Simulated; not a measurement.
# Sc4Al: properties of a relaxed candidate, part 2 of 3

Aim: for this structure of Sc4Al, see whether it has a gap, which orbitals make up the states near it and how charge is shared, tighten the relaxation, compute its phonons and see how the gap depends on the functional.

DFT PBE, scalar-relativistic, plane waves, PAW. The steps go on from the part before.

## 3. Tight relaxation for the response runs, on the response runs' mesh and smearing

input.yaml reads:

```yaml
crystal:
  lattice:
    - [-3.534551, 3.534551, 2.236502]
    - [3.534551, -3.534551, 2.236502]
    - [3.534551, 3.534551, -2.236502]
  atoms:
    - { symbol: Sc, position: [0.800859, 0.391554, 0.192413] }
    - { symbol: Sc, position: [0.391554, 0.199141, 0.590695] }
    - { symbol: Sc, position: [0.608446, 0.800859, 0.409305] }
    - { symbol: Sc, position: [0.199141, 0.608446, 0.807587] }
    - { symbol: Al, position: [0.0, 0.0, 0.0] }
basis:
  ecutwfc: 420
kpoints:
  mp_grid: { grid: [10, 10, 10] }
hamiltonian:
  xc: pbe
scf:
  occupations: { method: fermi_dirac, width: 0.15 }
output:
  forces: true
  stress: true
  eigenvalues: true
  write_density: true
  write_potential: true
  elf: true
  volumetric_format: npy
relax:
  adjacent_minimum: "off"
  f_tol: 0.001
  max_steps: 60
  cell: { stress_tol: 0.01 }
```

On the command line:

```console
$ dft run input.yaml --threads 1 --pin off --max-ram 3072MiB --backend cpu --events-out ev --progress --plain --runs-dir out
```

The log of the run:

```text
Warning: RAYON_NUM_THREADS=1 ignored (pool sized by the plan → 1); use --threads N
band count auto-derived: 30 (N_el = 47.0; filled up to band 24; 29 by the electrons, moments and atoms)
[... 9 set-up lines as earlier in the session ...]
Crystal: 5 atoms, lattice volume = 111.763 Å³
Basis set: ecut = 420 eV, 2163 PW (Γ), exchange–correlation on 80×80×80 points (8 copies of the dense FFT grid, shifted against one another)
Bands: 30, of which v1, the nominal top of the filled ones, is band 24 counted from 1 (23 counted from 0)
[... 2 set-up lines as earlier in the session ...]
k-points: 144 of 1000
[... 8 set-up lines as earlier in the session ...]
SCF iter   1: F=—  HF=-9081.695258 eV  |F-HF|=—  |Δ(HF+E_count)|=         —  Δρ=2.36e-3  dr2=1.07e-2  ethr=1.77e-3  ⟨swp⟩=5.7  Hψ=18561  notcnv=0
preconditioner: auto → Kerker (q_TF=auto, 2.362 Å⁻¹)  [metal: Δε(μ)=0.003 eV  Ē_g=2.804 eV  σ=0.150 eV  W_gap=0.01  n_scr=16 (ndim 8)  ℏωp=13.6 eV  f_vac=0.000  D(μ)=7.34/eV (n_scr^D=70)]
SCF iter   2: F=—  HF=-9081.695665 eV  |F-HF|=—  |Δ(HF+E_count)|=   4.07e-4  Δρ=1.29e-3  dr2=3.28e-3  ethr=2.28e-5  ⟨swp⟩=1.6  Hψ=5720  notcnv=0
SCF iter   3: F=—  HF=-9081.695277 eV  |F-HF|=—  |Δ(HF+E_count)|=   3.88e-4  Δρ=3.26e-4  dr2=1.87e-4  ethr=6.98e-6  ⟨swp⟩=2.0  Hψ=5411  notcnv=0
SCF iter   4: F=—  HF=-9081.695241 eV  |F-HF|=—  |Δ(HF+E_count)|=   3.67e-5  Δρ=1.13e-4  dr2=2.69e-5  ethr=3.98e-7  ⟨swp⟩=2.8  Hψ=7743  notcnv=0
SCF iter   5: F=—  HF=-9081.695218 eV  |F-HF|=—  |Δ(HF+E_count)|=   2.24e-5  Δρ=4.19e-5  dr2=2.73e-6  ethr=5.73e-8  ⟨swp⟩=2.0  Hψ=5191  notcnv=0
SCF iter   6: F=-9081.695218 eV  HF=-9081.695218 eV  |F-HF|=1.40e-8  |Δ(HF+E_count)|=   5.67e-7  Δρ=6.82e-6  dr2=6.12e-8  ethr=2.13e-10  ⟨swp⟩=6.2  Hψ=27428  notcnv=0
SCF 1 converged in 6 iterations: F = -9081.695218 eV  dr2 = 6.12e-8
relax step   1: F+E_penalty+E_count = -9081.69521758 eV  Δ(F+E_penalty+E_count) = +0.000e0 eV  max|allowed force component| = 3.462e-2 eV/Å  Δτ_max = 0.0000 Å  P = +0.444 GPa  Ω = 111.763 Å³  (6 SCF iters, dr2 threshold 1.00e-7 eV, accepted)
Crystal: 5 atoms, lattice volume = 113.002 Å³
Basis set: ecut = 420 eV, 2243 PW (Γ), exchange–correlation on 80×80×80 points (8 copies of the dense FFT grid, shifted against one another)
Initial density: handed on by an earlier stage of this run
Initial wavefunctions: those handed on with the density
iter 1 solved again at ethr=9.85e-6 eV; its pass at ethr=3.10e-3 eV (dr2=4.63e-3 eV) is discarded
SCF iter   1: F=—  HF=-9081.696862 eV  |F-HF|=—  |Δ(HF+E_count)|=         —  Δρ=1.09e-3  dr2=4.48e-3  ethr=9.85e-6  ⟨swp⟩=1.6  Hψ=21271  notcnv=0
preconditioner: auto → Kerker (q_TF=auto, 2.357 Å⁻¹)  [metal: Δε(μ)=0.005 eV  Ē_g=2.780 eV  σ=0.150 eV  W_gap=0.01  n_scr=16 (ndim 8)  ℏωp=13.5 eV  f_vac=0.000  D(μ)=7.48/eV (n_scr^D=70)]
SCF iter   2: F=—  HF=-9081.696232 eV  |F-HF|=—  |Δ(HF+E_count)|=   6.30e-4  Δρ=5.94e-4  dr2=1.53e-3  ethr=9.53e-6  ⟨swp⟩=1.0  Hψ=4320  notcnv=0
SCF iter   3: F=—  HF=-9081.695910 eV  |F-HF|=—  |Δ(HF+E_count)|=   3.22e-4  Δρ=6.66e-5  dr2=8.69e-6  ethr=3.25e-6  ⟨swp⟩=2.0  Hψ=5300  notcnv=0
SCF iter   4: F=—  HF=-9081.695885 eV  |F-HF|=—  |Δ(HF+E_count)|=   2.46e-5  Δρ=2.20e-5  dr2=8.85e-7  ethr=1.85e-8  ⟨swp⟩=2.0  Hψ=6123  notcnv=0
iter 5 did not close the SCF: its close was put off for the readings that it lacked (scf_convergence_deferred on its scf_iter line)
SCF iter   5: F=-9081.695885 eV  HF=-9081.695885 eV  |F-HF|=2.79e-8  |Δ(HF+E_count)|=   2.04e-7  Δρ=5.40e-6  dr2=5.94e-8  ethr=1.88e-9  ⟨swp⟩=2.0  Hψ=5371  notcnv=0
SCF iter   6: F=-9081.695885 eV  HF=-9081.695885 eV  |F-HF|=8.60e-10  |Δ(HF+E_count)|=   1.36e-8  Δρ=1.14e-6  dr2=2.25e-9  ethr=1.26e-10  ⟨swp⟩=5.0  Hψ=22872  notcnv=0
SCF 2 converged in 6 iterations: F = -9081.695885 eV  dr2 = 2.25e-9
relax step   2: F+E_penalty+E_count = -9081.69588482 eV  Δ(F+E_penalty+E_count) = -6.672e-4 eV  max|allowed force component| = 2.950e-2 eV/Å  Δτ_max = 0.0087 Å  P = -0.233 GPa  Ω = 113.002 Å³  energy of the carried Pulay correction = -2.324e-4 eV  (6 SCF iters, dr2 threshold 5.00e-7 eV, accepted)
Crystal: 5 atoms, lattice volume = 112.601 Å³
iter 1 solved again at ethr=1.39e-6 eV; its pass at ethr=3.10e-3 eV (dr2=6.54e-4 eV) is discarded
SCF iter   1: F=—  HF=-9081.696817 eV  |F-HF|=—  |Δ(HF+E_count)|=         —  Δρ=4.35e-4  dr2=6.55e-4  ethr=1.39e-6  ⟨swp⟩=2.8  Hψ=22270  notcnv=0
preconditioner: auto → Kerker (q_TF=auto, 2.359 Å⁻¹)  [metal: Δε(μ)=0.003 eV  Ē_g=2.780 eV  σ=0.150 eV  W_gap=0.00  n_scr=16 (ndim 8)  ℏωp=13.6 eV  f_vac=0.000  D(μ)=7.41/eV (n_scr^D=70)]
SCF iter   2: F=—  HF=-9081.696724 eV  |F-HF|=—  |Δ(HF+E_count)|=   9.33e-5  Δρ=2.35e-4  dr2=2.15e-4  ethr=1.39e-6  ⟨swp⟩=1.0  Hψ=4320  notcnv=0
SCF iter   3: F=—  HF=-9081.696678 eV  |F-HF|=—  |Δ(HF+E_count)|=   4.60e-5  Δρ=2.70e-5  dr2=1.21e-6  ethr=4.57e-7  ⟨swp⟩=2.0  Hψ=5280  notcnv=0
SCF iter   4: F=—  HF=-9081.696658 eV  |F-HF|=—  |Δ(HF+E_count)|=   1.97e-5  Δρ=8.22e-6  dr2=7.97e-8  ethr=2.57e-9  ⟨swp⟩=2.0  Hψ=6065  notcnv=0
iter 5 did not close the SCF: its close was put off for the readings that it lacked (scf_convergence_deferred on its scf_iter line)
SCF iter   5: F=-9081.696658 eV  HF=-9081.696658 eV  |F-HF|=2.90e-9  |Δ(HF+E_count)|=   1.12e-8  Δρ=1.96e-6  dr2=6.01e-9  ethr=1.70e-10  ⟨swp⟩=2.6  Hψ=7030  notcnv=0
SCF iter   6: F=-9081.696658 eV  HF=-9081.696658 eV  |F-HF|=2.36e-11  |Δ(HF+E_count)|=   1.19e-9  Δρ=3.47e-7  dr2=1.40e-10  ethr=1.28e-11  ⟨swp⟩=3.8  Hψ=21611  notcnv=0
SCF 3 converged in 6 iterations: F = -9081.696658 eV  dr2 = 1.40e-10
relax step   3: F+E_penalty+E_count = -9081.69665805 eV  Δ(F+E_penalty+E_count) = -7.732e-4 eV  max|allowed force component| = 3.103e-3 eV/Å  Δτ_max = 0.0047 Å  P = -0.018 GPa  Ω = 112.601 Å³  energy of the carried Pulay correction = -1.574e-4 eV  (6 SCF iters, dr2 threshold 2.15e-7 eV, accepted)
Crystal: 5 atoms, lattice volume = 112.568 Å³
iter 1 solved again at ethr=2.80e-8 eV; its pass at ethr=3.10e-3 eV (dr2=1.32e-5 eV) is discarded
SCF iter   1: F=—  HF=-9081.696712 eV  |F-HF|=—  |Δ(HF+E_count)|=         —  Δρ=6.45e-5  dr2=1.21e-5  ethr=2.80e-8  ⟨swp⟩=2.0  Hψ=22501  notcnv=0
preconditioner: auto → Kerker (q_TF=auto, 2.359 Å⁻¹)  [metal: Δε(μ)=0.001 eV  Ē_g=2.782 eV  σ=0.150 eV  W_gap=0.00  n_scr=16 (ndim 8)  ℏωp=13.6 eV  f_vac=0.000  D(μ)=7.42/eV (n_scr^D=70)]
SCF iter   2: F=—  HF=-9081.696696 eV  |F-HF|=—  |Δ(HF+E_count)|=   1.62e-5  Δρ=3.68e-5  dr2=4.55e-6  ethr=2.57e-8  ⟨swp⟩=1.0  Hψ=4320  notcnv=0
SCF iter   3: F=—  HF=-9081.696691 eV  |F-HF|=—  |Δ(HF+E_count)|=   5.24e-6  Δρ=6.58e-6  dr2=1.17e-7  ethr=9.69e-9  ⟨swp⟩=2.0  Hψ=5440  notcnv=0
SCF iter   4: F=—  HF=-9081.696690 eV  |F-HF|=—  |Δ(HF+E_count)|=   3.39e-8  Δρ=2.25e-6  dr2=8.65e-9  ethr=2.48e-10  ⟨swp⟩=2.0  Hψ=5501  notcnv=0
iter 5 did not close the SCF: its close was put off for the readings that it lacked (scf_convergence_deferred on its scf_iter line)
SCF iter   5: F=-9081.696690 eV  HF=-9081.696690 eV  |F-HF|=1.80e-10  |Δ(HF+E_count)|=   2.02e-9  Δρ=4.52e-7  dr2=3.59e-10  ethr=1.84e-11  ⟨swp⟩=2.5  Hψ=7462  notcnv=0
SCF iter   6: F=-9081.696690 eV  HF=-9081.696690 eV  |F-HF|=1.82e-12  |Δ(HF+E_count)|=  5.46e-11  Δρ=1.01e-7  dr2=1.07e-11  ethr=1.00e-12  ⟨swp⟩=3.4  Hψ=19627  notcnv=0
SCF 4 converged in 6 iterations: F = -9081.696690 eV  dr2 = 1.07e-11
relax step   4: F+E_penalty+E_count = -9081.69669048 eV  Δ(F+E_penalty+E_count) = -3.243e-5 eV  max|allowed force component| = 2.430e-3 eV/Å  Δτ_max = 0.0010 Å  P = -0.002 GPa  Ω = 112.568 Å³  energy of the carried Pulay correction = -1.512e-4 eV  (6 SCF iters, dr2 threshold 6.20e-9 eV, accepted)
Crystal: 5 atoms, lattice volume = 112.558 Å³
Basis set: ecut = 420 eV, 2219 PW (Γ), exchange–correlation on 80×80×80 points (8 copies of the dense FFT grid, shifted against one another)
iter 1 solved again at ethr=7.39e-8 eV; its pass at ethr=3.10e-3 eV (dr2=3.47e-5 eV) is discarded
SCF iter   1: F=—  HF=-9081.696729 eV  |F-HF|=—  |Δ(HF+E_count)|=         —  Δρ=9.96e-5  dr2=3.28e-5  ethr=7.39e-8  ⟨swp⟩=2.0  Hψ=22493  notcnv=0
preconditioner: auto → Kerker (q_TF=auto, 2.359 Å⁻¹)  [metal: Δε(μ)=0.002 eV  Ē_g=2.782 eV  σ=0.150 eV  W_gap=0.00  n_scr=16 (ndim 8)  ℏωp=13.6 eV  f_vac=0.000  D(μ)=7.42/eV (n_scr^D=70)]
SCF iter   2: F=—  HF=-9081.696711 eV  |F-HF|=—  |Δ(HF+E_count)|=   1.88e-5  Δρ=5.53e-5  dr2=1.17e-5  ethr=6.97e-8  ⟨swp⟩=1.0  Hψ=4320  notcnv=0
SCF iter   3: F=—  HF=-9081.696704 eV  |F-HF|=—  |Δ(HF+E_count)|=   6.67e-6  Δρ=9.09e-6  dr2=2.39e-7  ethr=2.49e-8  ⟨swp⟩=2.0  Hψ=5300  notcnv=0
SCF iter   4: F=—  HF=-9081.696704 eV  |F-HF|=—  |Δ(HF+E_count)|=   1.03e-7  Δρ=3.33e-6  dr2=2.12e-8  ethr=5.08e-10  ⟨swp⟩=2.0  Hψ=5463  notcnv=0
SCF iter   5: F=—  HF=-9081.696704 eV  |F-HF|=—  |Δ(HF+E_count)|=   5.46e-9  Δρ=7.40e-7  dr2=1.13e-9  ethr=4.51e-11  ⟨swp⟩=2.8  Hψ=8054  notcnv=0
SCF iter   6: F=-9081.696704 eV  HF=-9081.696704 eV  |F-HF|=1.82e-12  |Δ(HF+E_count)|=  2.04e-10  Δρ=1.52e-7  dr2=2.32e-11  ethr=2.16e-12  ⟨swp⟩=5.6  Hψ=17849  notcnv=0
SCF 5 converged in 6 iterations: F = -9081.696704 eV  dr2 = 2.32e-11
relax step   5: F+E_penalty+E_count = -9081.69670398 eV  Δ(F+E_penalty+E_count) = -1.351e-5 eV  max|allowed force component| = 2.352e-4 eV/Å  Δτ_max = 0.0012 Å  P = +0.000 GPa  Ω = 112.558 Å³  energy of the carried Pulay correction = -1.494e-4 eV  (6 SCF iters, dr2 threshold 1.02e-9 eV, accepted)
Initial wavefunctions: pseudopotential atomic-orbital guess (no wavefunctions were taken with the density)
iter 1 solved again at ethr=9.87e-7 eV; its pass at ethr=3.10e-3 eV (dr2=4.64e-4 eV) is discarded
SCF iter   1: F=—  HF=-9081.696868 eV  |F-HF|=—  |Δ(HF+E_count)|=         —  Δρ=1.13e-5  dr2=1.43e-8  ethr=9.87e-7  ⟨swp⟩=2.9  Hψ=27595  notcnv=0
eigensolver tolerance schedule: the retry pair's looser diagonalisation over-reported the residual by 32443.37 of it (diagonalisation noise at an unbounded share of the residual, at the tolerance the schedule requests for it); recorded, not acted on — ethr = c·dr2/N_el stays at c = 1.0e-1
SCF iter   2: F=—  HF=-9081.696850 eV  |F-HF|=—  |Δ(HF+E_count)|=   1.78e-5  Δρ=7.00e-6  dr2=6.04e-9  ethr=3.04e-11  ⟨swp⟩=3.0  Hψ=11583  notcnv=0
SCF iter   3: F=—  HF=-9081.696850 eV  |F-HF|=—  |Δ(HF+E_count)|=   5.10e-8  Δρ=6.41e-7  dr2=1.21e-10  ethr=1.29e-11  ⟨swp⟩=2.0  Hψ=7757  notcnv=0
SCF iter   4: F=—  HF=-9081.696850 eV  |F-HF|=—  |Δ(HF+E_count)|=  4.73e-10  Δρ=9.34e-8  dr2=3.01e-12  ethr=1.00e-12  ⟨swp⟩=1.4  Hψ=4748  notcnv=0
iter 5 did not close the SCF: its close was put off for the readings that it lacked (scf_convergence_deferred on its scf_iter line)
SCF iter   5: F=-9081.696850 eV  HF=-9081.696850 eV  |F-HF|=3.64e-12  |Δ(HF+E_count)|=  3.64e-12  Δρ=2.72e-8  dr2=2.98e-13  ethr=1.00e-12  ⟨swp⟩=1.0  Hψ=4320  notcnv=0
iter 6 did not close the SCF: its close was put off for the readings that it lacked (scf_convergence_deferred on its scf_iter line)
SCF iter   6: F=-9081.696850 eV  HF=-9081.696850 eV  |F-HF|=1.82e-12  |Δ(HF+E_count)|=  1.82e-12  Δρ=4.51e-9  dr2=1.99e-14  ethr=1.00e-12  ⟨swp⟩=1.0  Hψ=4320  notcnv=0
iter 7 did not close the SCF: its close was put off for the readings that it lacked (scf_convergence_deferred on its scf_iter line)
SCF iter   7: F=-9081.696850 eV  HF=-9081.696850 eV  |F-HF|=0.00e0  |Δ(HF+E_count)|=    0.00e0  Δρ=8.11e-10  dr2=5.08e-16  ethr=1.00e-12  ⟨swp⟩=1.0  Hψ=4320  notcnv=0
iter 8 did not close the SCF: its close was put off for the readings that it lacked (scf_convergence_deferred on its scf_iter line)
SCF iter   8: F=-9081.696850 eV  HF=-9081.696850 eV  |F-HF|=1.82e-12  |Δ(HF+E_count)|=    0.00e0  Δρ=2.20e-10  dr2=4.74e-17  ethr=1.00e-12  ⟨swp⟩=1.0  Hψ=4320  notcnv=0
SCF iter   9: F=-9081.696850 eV  HF=-9081.696850 eV  |F-HF|=0.00e0  |Δ(HF+E_count)|=    0.00e0  Δρ=3.88e-11  dr2=1.55e-18  ethr=1.00e-12  ⟨swp⟩=1.1  Hψ=9231  notcnv=0
SCF 6 converged in 9 iterations: F = -9081.696850 eV  dr2 = 1.55e-18
relax step   6: F+E_penalty+E_count = -9081.69685015 eV  Δ(F+E_penalty+E_count) = -1.462e-4 eV  max|allowed force component| = 2.380e-4 eV/Å  Δτ_max = 0.0000 Å  P = +0.001 GPa  Ω = 112.558 Å³  stress off target by 1.22e-3 GPa  SCF on the basis re-selected at this cell (its energy is not comparable with the rows above)  (9 SCF iters)
basis re-selected at this cell: Δ(F+E_penalty+E_count) = -1.462e-4 eV, ΔP = +0.000 GPa vs the last step (what re-selecting the basis moved, of the pressure what is left beyond the Pulay correction that the steps carried, after the strain that the cell walked since its last selection, with what the two solves' SCF thresholds leave and, on support functions, any second-order correction that the steps lacked; it is no measure of the basis error at this ecutwfc). This SCF's stress stands 1.22e-3 GPa from its target on what of the cell is left free (relax.cell.stress_tol is 1.00e-2 GPa) and its largest allowed force component is 2.38e-4 eV/Å (relax.f_tol is 1.00e-3 eV/Å): within both
SCF converged after 9 iterations
Free energy (F): -9081.696850 eV
Harris-Foulkes:  -9081.696850 eV  (|F-HF|=0.00e0)
Internal energy: -9081.159571 eV  (E = F + TS)
E sigma→0 (E₀):  -9081.428211 eV
Entropy (-TS):   -0.537279 eV (-107.456 meV/atom)
Fermi energy:    9.237288 eV
--- Per-component energies (eV) ---
  E_band       = -657.524387
  E_kinetic    = 1065.950684
  E_local      = -3567.362383  (includes V_loc(G=0)·N_el)
  E_nonlocal   = 344.549872
  E_hartree    = 1256.504736
  E_xc         = -456.328287
  E_vxc        = -544.631551  (∫ρ·V_xc dr)
  E_paw        = -4290.044989  (= ΣΔE_a)
  E_vpaw       = -469.040519  (= ΣTr[D̂ρ^β])
  E_aug_tail   = 0.000039  (compensation charges beyond the density's cutoff)
  E_ewald      = -3434.429242
  E_smearing   = -0.537279  (= −TS)
  E_closure    = 0.000000  (closes the sum)
  Σ components = -9081.696850   (vs F -9081.696850, Δ=0.00e0)
--- Forces (eV/Å), atoms counted from 1 ---
  atom   1  Sc    -0.00023802    -0.00012083     0.00000000
  atom   2  Sc     0.00012083    -0.00023802     0.00000000
  atom   3  Sc    -0.00012083     0.00023802    -0.00000000
  atom   4  Sc     0.00023802     0.00012083     0.00000000
  atom   5  Al     0.00000000     0.00000000     0.00000000
  max |Σ_I F_I| component: 1.73e-18 eV/Å
--- Stress (GPa, compression-positive) ---
        0.001225       0.000000       0.000000
       -0.000000       0.001225       0.000000
        0.000000      -0.000000      -0.000620
  P = ⅓ Tr σ = 0.0006 GPa (0.006 kbar)
--- Band table (eV; the first three rows and the last of 144) ---
  k-point 0: bands = ["-40.1041", "-40.0268", "-40.0153", "-40.0153", "-18.8768", "-18.8177", "-18.7797", "-18.7797", "-18.7507", "-18.7507", "-18.7250", "-18.6528", "-18.5950", "-18.5302", "-18.5097", "-18.5097", "2.7421", "7.5916", "7.5916", "7.6279", "8.2730", "8.8254", "9.1786", "9.1786", "9.2827", "9.8125", "9.8125", "10.2605", "10.4334", "11.6236"]
  k-point 1: bands = ["-40.1025", "-40.0295", "-40.0152", "-40.0144", "-18.8740", "-18.8234", "-18.7927", "-18.7799", "-18.7539", "-18.7400", "-18.7096", "-18.6484", "-18.5966", "-18.5324", "-18.5177", "-18.5094", "2.8021", "7.0852", "7.6021", "8.0212", "8.3037", "8.6552", "9.2061", "9.2422", "9.3093", "9.8035", "9.8822", "10.2593", "10.4746", "11.5525"]
  k-point 2: bands = ["-40.0979", "-40.0359", "-40.0149", "-40.0129", "-18.8726", "-18.8260", "-18.8140", "-18.7803", "-18.7590", "-18.7182", "-18.6812", "-18.6384", "-18.6009", "-18.5403", "-18.5389", "-18.5088", "2.9760", "6.5055", "7.6313", "8.1700", "8.3910", "8.5209", "9.1605", "9.3078", "9.3956", "9.7840", "10.0309", "10.2812", "10.5935", "11.3868"]
  k-point 143: bands = ["-40.0542", "-40.0542", "-40.0396", "-40.0139", "-18.9164", "-18.8089", "-18.7873", "-18.7643", "-18.7643", "-18.6676", "-18.6146", "-18.6146", "-18.6022", "-18.6022", "-18.5806", "-18.5590", "4.2952", "6.2034", "6.2034", "7.1440", "7.9415", "8.9226", "8.9431", "9.2821", "10.0637", "10.0637", "10.3076", "10.3076", "10.3208", "10.7144"]
--- Relaxed structure (5 steps of the walk, 5 accepted, 1 SCFs on fresh bases) ---
  F+E_penalty+E_count = -9081.69685015 eV   max|allowed force component| = 2.380e-4 eV/Å   (the final SCF, on the basis selected at the relaxed cell)
  cell:  # Å, volume = 112.5579 Å³
    - [-3.5479674423940923, 3.5479674423940923, 2.235406882788086]
    - [3.5479674423940923, -3.5479674423940923, 2.235406882788086]
    - [3.5479674423940923, 3.5479674423940923, -2.235406882788086]
  atoms:
    - { symbol: Sc, position: [0.7998543594902161, 0.39174177911018154, 0.19159613860039765] }
    - { symbol: Sc, position: [0.3917417791101815, 0.20014564050978398, 0.5918874196199654] }
    - { symbol: Sc, position: [0.6082582208898186, 0.7998543594902161, 0.40811258038003456] }
    - { symbol: Sc, position: [0.20014564050978387, 0.6082582208898185, 0.8084038613996024] }
    - { symbol: Al, position: [1.2269758421768446e-20, 3.067439605442097e-21, 1.5337198027210558e-20] }
```

Run time: 3 min. Hardware: 1 thread of Intel Xeon Platinum 8259CL at 2.50GHz (Skylake/Cascade Lake), shared host; peak memory 0.72 GiB.

Step by step:

```csv
step,energy from step 1 (eV/cell),largest force component (eV/Å),pressure (GPa),volume (Å³)
1,0.0000,0.0346,0.44,111.76
2,-0.0007,0.0295,-0.23,113.00
3,-0.0014,0.0031,-0.02,112.60
4,-0.0015,0.0024,0.00,112.57
5,-0.0015,0.0002,0.00,112.56
6,-0.0016,0.0002,0.00,112.56
```

Step 1 is the start. Step 6 repeats the geometry before it on a plane-wave basis chosen anew for that cell, so its energy need not be comparable with the rows above.

Lengths and angles in the start's conventional setting:

|  | before | after | change |
| --- | --- | --- | --- |
| a (Å) | 7.069 | 7.096 | +0.4 % |
| b (Å) | 7.069 | 7.096 | +0.4 % |
| c (Å) | 4.473 | 4.471 | 0.0 % |
| volume (Å³/atom) | 22.35 | 22.51 | +0.7 % |
| shortest distance (Å) | 3.086 | 3.089 | +0.1 % |
| space group (0.01 Å) | I4/m | I4/m | same |

The run keeps the 8 symmetry operations of the start, so it could not have lowered the symmetry.

The maps below are laid out on this run's own conventional cell (a, b, c = 7.096, 7.096, 4.471 Å).

Density in a lattice plane of the grid's cell (edges 7.10 and 7.10 Å, at 0.000 of the third edge), which holds Sc and Al.

Values in e/Å³, 12 rows by 12 columns:
```
0.12 0.19 0.16 0.12 0.11 0.13 0.21 0.83 0.49 0.14 0.17 0.19
0.18 0.17 0.14 0.12 0.12 0.14 1.08 6.86 4.88 0.29 0.14 0.16
0.12 0.14 0.29 0.26 0.14 0.13 0.85 5.93 3.95 0.26 0.12 0.12
0.11 0.49 4.89 3.95 0.30 0.11 0.14 0.39 0.30 0.14 0.12 0.11
0.13 0.84 6.84 5.93 0.39 0.10 0.09 0.10 0.11 0.13 0.14 0.13
0.13 0.21 1.08 0.85 0.14 0.09 0.09 0.09 0.14 0.85 1.08 0.21
0.13 0.13 0.14 0.13 0.11 0.10 0.09 0.10 0.39 5.93 6.84 0.84
0.11 0.11 0.12 0.14 0.30 0.39 0.14 0.11 0.30 3.95 4.89 0.49
0.12 0.12 0.12 0.26 3.95 5.93 0.85 0.13 0.14 0.26 0.29 0.14
0.18 0.16 0.14 0.29 4.88 6.86 1.08 0.14 0.12 0.12 0.14 0.17
0.12 0.19 0.17 0.14 0.49 0.83 0.21 0.13 0.11 0.12 0.16 0.19
0.06 0.12 0.18 0.12 0.11 0.13 0.13 0.13 0.11 0.12 0.18 0.12
```
Columns run along the first of these edges and rows up along the second, over one cell in 12 and 12 even steps from the bottom left corner. Atoms in the plane (fractional): Sc at (0.39, 0.20), Sc at (0.20, 0.61), Sc at (0.80, 0.39), Sc at (0.61, 0.80), Al at (0.00, 0.00).

ELF in the same plane.

Values, 12 rows by 12 columns:
```
0.12 0.52 0.68 0.62 0.67 0.46 0.11 0.47 0.29 0.12 0.62 0.52
0.68 0.62 0.44 0.45 0.68 0.24 0.55 0.38 0.69 0.15 0.44 0.68
0.48 0.12 0.15 0.13 0.23 0.20 0.50 0.57 0.74 0.13 0.45 0.62
0.22 0.29 0.70 0.74 0.17 0.19 0.06 0.23 0.16 0.23 0.68 0.67
0.22 0.46 0.39 0.58 0.22 0.19 0.31 0.19 0.19 0.20 0.24 0.46
0.31 0.11 0.55 0.50 0.06 0.31 0.46 0.31 0.06 0.50 0.55 0.11
0.22 0.46 0.24 0.20 0.19 0.19 0.31 0.19 0.22 0.58 0.39 0.46
0.22 0.67 0.68 0.23 0.16 0.23 0.06 0.19 0.17 0.74 0.70 0.29
0.48 0.62 0.45 0.13 0.74 0.57 0.50 0.20 0.23 0.13 0.15 0.12
0.68 0.68 0.44 0.15 0.69 0.38 0.55 0.24 0.68 0.45 0.44 0.62
0.12 0.52 0.62 0.12 0.29 0.47 0.11 0.46 0.67 0.62 0.68 0.52
0.40 0.12 0.68 0.48 0.22 0.22 0.31 0.22 0.22 0.48 0.68 0.12
```
Columns run along the first of these edges and rows up along the second, over one cell in 12 and 12 even steps from the bottom left corner. Atoms in the plane (fractional): Sc at (0.39, 0.20), Sc at (0.20, 0.61), Sc at (0.80, 0.39), Sc at (0.61, 0.80), Al at (0.00, 0.00).

Both are smooth fields of the valence electrons: close to the nuclei they are not physical.

The highest ELF values outside the cores: 0.73 beside Al, off the lines to its neighbours, 1.2 Å from Al; 0.72 between the atoms, 1.9 Å from Sc.

[end of part 2 of 3]
